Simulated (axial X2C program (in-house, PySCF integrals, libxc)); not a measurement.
# All-electron X2C curves of SeSc, part 2 of 2

Computed with an in-house X2C program for linear molecules on PySCF integrals; all-electron X2C, Se dyall-cv3z, Sc dyall-cv3z. Earlier steps stand in the parts before.

### 9 PBE0, 2c

State followed: Ω = 1/2 (excess of +ω over −ω: ω = 1/2). The scan is laid around 2.258 Å, a first estimate of the minimum, and this SCF restarts from the orbitals of the search.

Output at 2.258 Å:

```text
two-component X2C + atomic mean field  PBE0
basis functions 233  fitting functions 1275  grid points 5799
iter        total energy     max residual
   1      -3190.371238661     5.68e+00
   2      -3192.341418339     2.23e+00
   3      -3192.732704401     7.16e-01
   4      -3192.775263562     4.36e-01
   5      -3192.794964997     2.06e-01
   6      -3192.801363286     3.97e-02
   7      -3192.802534329     2.53e-02
   8      -3192.802831168     7.53e-03
   9      -3192.802864157     3.82e-03
  10      -3192.802874628     1.12e-03
  11      -3192.802879753     9.30e-04
  12      -3192.802883063     5.71e-04
  13      -3192.802884352     4.52e-04
  14      -3192.802884704     1.58e-04
  15      -3192.802884780     9.60e-05
  16      -3192.802884797     5.63e-05
  17      -3192.802884803     3.00e-05
  18      -3192.802884804     8.64e-06
converged
one-electron -4759.70489584  Coulomb 1528.08845736  exact exchange -31.28652710  xc functional -96.17224551  nuclear repulsion 167.33061497  atomic mean-field constant -1.05828868
```

Along the bond, energies from the lowest point:

```
R (Å)  E (eV)  μ (D)  HOMO (eV)  LUMO (eV)  iterations
1.964  1.2290   4.59      -4.79      -2.34          64
2.055  0.5121   4.94      -4.91      -2.45          37
2.123  0.2022   5.22      -5.00      -2.52          35
2.190  0.0421   5.51      -5.09      -2.60          33
2.258  0.0000   5.81      -5.17      -2.67          18
2.337  0.0643   6.17      -5.27      -2.76          34
2.416  0.2193   6.54      -5.36      -2.83          42
2.518  0.5090   7.02      -5.47      -2.93          34
2.642  0.9448   7.59      -5.48      -3.02          45
2.822  1.6022   6.16      -5.26      -3.18          55
```

Dipoles are positive if Sc is the positive end.

Outer spinors at the reference distance:

```
   ω  occupied  ε (eV)              atomic character    λ mixture
-1/2       yes  -17.25  68% Se s, 10% Sc p, 10% Sc d       100% σ
 1/2       yes  -17.19  68% Se s, 10% Sc d, 10% Sc p       100% σ
 1/2       yes   -7.03  65% Se p, 18% Sc d, 10% Sc s  95% σ, 5% π
-1/2       yes   -6.93   69% Se p, 14% Sc d, 9% Sc s  93% σ, 7% π
 1/2       yes   -6.42   64% Se p, 23% Sc d, 6% Sc p  95% π, 5% σ
-1/2       yes   -6.40   62% Se p, 24% Sc d, 6% Sc p  93% π, 7% σ
-3/2       yes   -6.26   63% Se p, 24% Sc d, 6% Sc p       100% π
 3/2       yes   -6.25   60% Se p, 27% Sc d, 7% Sc p       100% π
 1/2       yes   -5.17   61% Sc s, 26% Sc d, 9% Sc p       100% σ
-1/2        no   -2.67  68% Sc s, 15% Sc p, 13% Sc d       100% σ
-3/2        no   -2.23                      99% Sc d       100% δ
 5/2        no   -2.22                      99% Sc d       100% δ
-1/2        no   -2.06   52% Sc d, 42% Sc p, 5% Se p       100% π
```

PBE0 fields in the half plane through the axis: z from -2.4 to 4.5 Å across, distance from the axis 0.15 to 2.25 Å upwards; Se lies at z = 0 and Sc at z = 2.258 Å; the ELF is damped to zero where the density is low.

log10 density (e/bohr³). Ten even steps from '0' (-4.40 ) to '9' (1.42 ):
```
000112222222222222222111
001122333333333333222211
012233344443333333332221
112334444444444443333222
122344555555444444433322
123345566655555665543322
123445677765556776543322
223455689866567897654322
```

ELF. Ten even steps from '0' (0.00 ) to '9' (0.89 ):
```
000001122332223568898630
000123445554333568999962
001245667776532245799985
002467888888621112347886
013678988888610121112577
025789853478514885201256
136898325238438989610135
136897282817468679930135
```

No constants are quoted: the solution changes its character somewhere along the scan, so the fit is set aside.

### 10 HF, 2c

The SCF at the reference distance of 2.258 Å:

```text
two-component X2C + atomic mean field  HF
basis functions 233  fitting functions 1275  grid points 5799
iter        total energy     max residual
   1      -3190.490220578     2.32e-01
   2      -3190.522331895     1.96e-02
   3      -3190.528894028     5.19e-02
   4      -3190.530554031     3.48e-03
   5      -3190.530848891     4.90e-03
   6      -3190.531038122     4.13e-03
   7      -3190.531110595     8.84e-04
   8      -3190.531180246     1.89e-03
   9      -3190.531213917     1.78e-03
  10      -3190.531238058     7.54e-04
  11      -3190.531261906     7.87e-04
  12      -3190.531282537     1.33e-03
  13      -3190.531293032     8.09e-04
  14      -3190.531296621     1.22e-04
  15      -3190.531297629     1.52e-04
  16      -3190.531298222     1.88e-04
  17      -3190.531298562     8.38e-05
  18      -3190.531298744     4.26e-05
  19      -3190.531298849     6.38e-05
  20      -3190.531298900     4.38e-05
  21      -3190.531298918     9.23e-06
  22      -3190.531298922     6.17e-06
  23      -3190.531298923     5.86e-06
  24      -3190.531298924     1.73e-06
converged
one-electron -4758.04896582  Coulomb 1526.45743493  exact exchange -125.21209433  xc functional 0.00000000  nuclear repulsion 167.33061497  atomic mean-field constant -1.05828868
```

No constants are quoted: the solution changes its character somewhere along the scan, so the fit is set aside.

### 11 r2SCAN, 2c

The SCF at the reference distance of 2.258 Å:

```text
two-component X2C + atomic mean field  r2SCAN
basis functions 233  fitting functions 1275  grid points 5799
iter        total energy     max residual
   1      -3193.220850315     1.21e-01
   2      -3193.221668526     1.51e-02
   3      -3193.223304487     4.15e-02
   4      -3193.223765645     7.95e-03
   5      -3193.223846310     3.45e-03
   6      -3193.223853568     1.95e-03
   7      -3193.223855176     3.01e-04
   8      -3193.223855414     3.93e-04
   9      -3193.223855528     8.70e-05
  10      -3193.223855541     7.33e-05
  11      -3193.223855546     6.50e-06
converged
one-electron -4759.86157980  Coulomb 1528.26507880  exact exchange 0.00000000  xc functional -127.89968083  nuclear repulsion 167.33061497  atomic mean-field constant -1.05828868
```

Re = 2.261 Å, ωe = 429 cm⁻¹, ωexe = 0.975 cm⁻¹, Be = 0.1146 cm⁻¹, De = 4.91 eV, μ = 5.50 D.

### 12 Correlated methods, 2c

Correlated methods: 9 electrons correlated (frozen shells, counted by type: Se 3 s, 2 p, 1 d; Sc 3 s, 2 p), 317 virtual spinors in MP2, 90 natural virtuals in coupled cluster.

Output of the correlated part at 2.258 Å:

```text
correlated 9  virtual 317  natural virtual 90  E(MP2) -0.212101341  MP2 remainder -0.006132769
iter   CCSD correlation   residual
   1     -0.202553865   1.92e-01
   2     -0.211299503   1.28e-01
   3     -0.214382386   3.47e-02
   4     -0.214621536   1.47e-02
   5     -0.214736025   6.80e-03
   6     -0.214751759   3.46e-03
   7     -0.214764886   1.85e-03
   8     -0.214783371   1.04e-03
   9     -0.214771133   5.87e-04
  10     -0.214776815   2.92e-04
  11     -0.214773035   1.45e-04
  12     -0.214773311   6.01e-05
  13     -0.214773014   2.93e-05
  14     -0.214772969   1.38e-05
  15     -0.214773032   6.59e-06
  16     -0.214772967   3.64e-06
  17     -0.214772961   2.04e-06
(T) -0.019610573  T1 0.0576  D1 0.0955  max T2 0.051
```

MP2: No constants are quoted: the reference changes its character somewhere along the scan, so the fit is set aside.

CCSD: No constants are quoted: the reference changes its character somewhere along the scan, so the fit is set aside.

CCSD(T): No constants are quoted: the reference changes its character somewhere along the scan, so the fit is set aside.

### 13 A higher determinant, 2c

State: Ω = 3/2 (excess of +ω over −ω: ω = 3/2).

Output at the reference distance:

```text
two-component X2C + atomic mean field  PBE0
basis functions 233  fitting functions 1275  grid points 5799
iter        total energy     max residual
   1      -3190.372277516     5.71e+00
   2      -3192.312242931     2.23e+00
   3      -3192.707120601     4.83e-01
   4      -3192.712858383     2.52e-01
   5      -3192.753352134     1.60e-01
   6      -3192.759790695     1.08e-01
   7      -3192.770773197     2.33e-02
   8      -3192.771127569     2.54e-02
   9      -3192.771287200     3.06e-03
  10      -3192.771297062     1.41e-03
  11      -3192.771300936     4.34e-04
  12      -3192.771301415     1.25e-04
  13      -3192.771301655     1.06e-04
  14      -3192.771301737     6.23e-05
  15      -3192.771301756     3.73e-05
  16      -3192.771301765     3.69e-05
  17      -3192.771301770     2.34e-05
  18      -3192.771301772     1.30e-05
converged
one-electron -4762.39770583  Coulomb 1530.93600984  exact exchange -31.31996023  xc functional -96.26197184  nuclear repulsion 167.33061497  atomic mean-field constant -1.05828868
```

```
R (Å)  E above the lowest PBE0 point (eV)
1.964                               2.498
2.055                               1.656
2.123                               1.251
2.190                               0.995
2.258                               0.859
2.337                               0.819
2.416                               0.874
2.518                               1.045
2.642                               1.350
```

Re = 2.327 Å, ωe = 387 cm⁻¹, ωexe = 0.94 cm⁻¹, Be = 0.1082 cm⁻¹, μ = 8.98 D.

### 14 The 2c curves together

Energy (eV) of the followed determinant, 2c, from each level's lowest point:

```
R (Å)  PBE0 (jumps)  HF (jumps)  MP2 (its reference jumps)  CCSD (its reference jumps)  CCSD(T) (its reference jumps)  r2SCAN
1.964         1.229       1.601                      1.565                         n/a                            n/a   1.273
2.055         0.512       0.731                      0.716                       0.702                          0.771   0.544
2.123         0.202       0.329                      0.326                       0.317                          0.367   0.224
2.190         0.042       0.096                      0.098                       0.094                          0.124   0.053
2.258         0.000       0.000                      0.000                       0.000                          0.010   0.000
2.337         0.064       0.023                      0.012                       0.018                          0.000   0.051
2.416         0.219       0.158                      0.131                       0.137                          0.092   0.192
2.518         0.509       0.076                      1.429                       0.510                          0.648   0.463
2.642         0.945       0.133                      1.668                         n/a                            n/a   0.877
2.822         1.602       0.294                      1.948                         n/a                            n/a   1.528
```

Time for the job: 2.9 min (1 thread of AMD EPYC 9B45 (Zen 5), shared host); peak memory 0.66 GiB.

### 15 Constants

This closing draws on all 2 parts.

Lowest determinant that the search found at its distance, spin-free: M_S = 1/2, Λ = 0 (beyond closed shells: σα).

Lowest determinant that the search found at its distance, 2c: Ω = 1/2 (excess of +ω over −ω: ω = 1/2).

| Hamiltonian | level | Re (Å) | ωe (cm⁻¹) | De (eV) | μ (D) |
| --- | --- | --- | --- | --- | --- |
| spin-free | PBE0 | 2.252 | 438 | 4.38 | 5.80 |
| spin-free | r2SCAN | 2.260 | 429 | 4.92 | 5.51 |
| 2c | r2SCAN | 2.261 | 429 | 4.91 | 5.50 |

Dipoles are positive if Sc is the positive end. No constants: spin-free HF (the solution changes its character somewhere along the scan, so the fit is set aside); spin-free MP2 (the reference changes its character somewhere along the scan, so the fit is set aside); spin-free CCSD (the reference changes its character somewhere along the scan, so the fit is set aside); spin-free CCSD(T) (the reference changes its character somewhere along the scan, so the fit is set aside); 2c PBE0 (the solution changes its character somewhere along the scan, so the fit is set aside); 2c HF (the solution changes its character somewhere along the scan, so the fit is set aside); 2c MP2 (the reference changes its character somewhere along the scan, so the fit is set aside); 2c CCSD (the reference changes its character somewhere along the scan, so the fit is set aside); 2c CCSD(T) (the reference changes its character somewhere along the scan, so the fit is set aside).

Time per point (s) on 1 thread of AMD EPYC 9B45 (Zen 5), shared host (2c runs); the times are rough: r2SCAN 1.4.

In words: At r2SCAN, going from spin-free to two-component changes Re by +1 mÅ, ωe by -0.1 %, which is small (part of it comes from the scalar share of the two-electron terms). De moves by -0.01 eV; both De rest on single-determinant atoms, which can miss part of an open shell's spin–orbit lowering.

De refers to Se + Sc, each in the lowest determinant found, which need not be this curve's own limit. The state is a single determinant with fixed occupations, the lowest that a limited PBE0 search found. De is counted from the lowest determinant-based energies of the atoms at the same level, without counterpoise correction. Density functionals use the spin component along the axis (collinear). The meta-GGAs lack a current-density term, which matters for open shells with orbital currents, atoms included.

Timing: 13 timed runs behind this (inputs of 2 atoms) took 7.5 to 29 s of wall time each (median 14 s), on one thread of AMD EPYC 9B45 (Zen 5). The machines were shared with other jobs, which can slow a run.
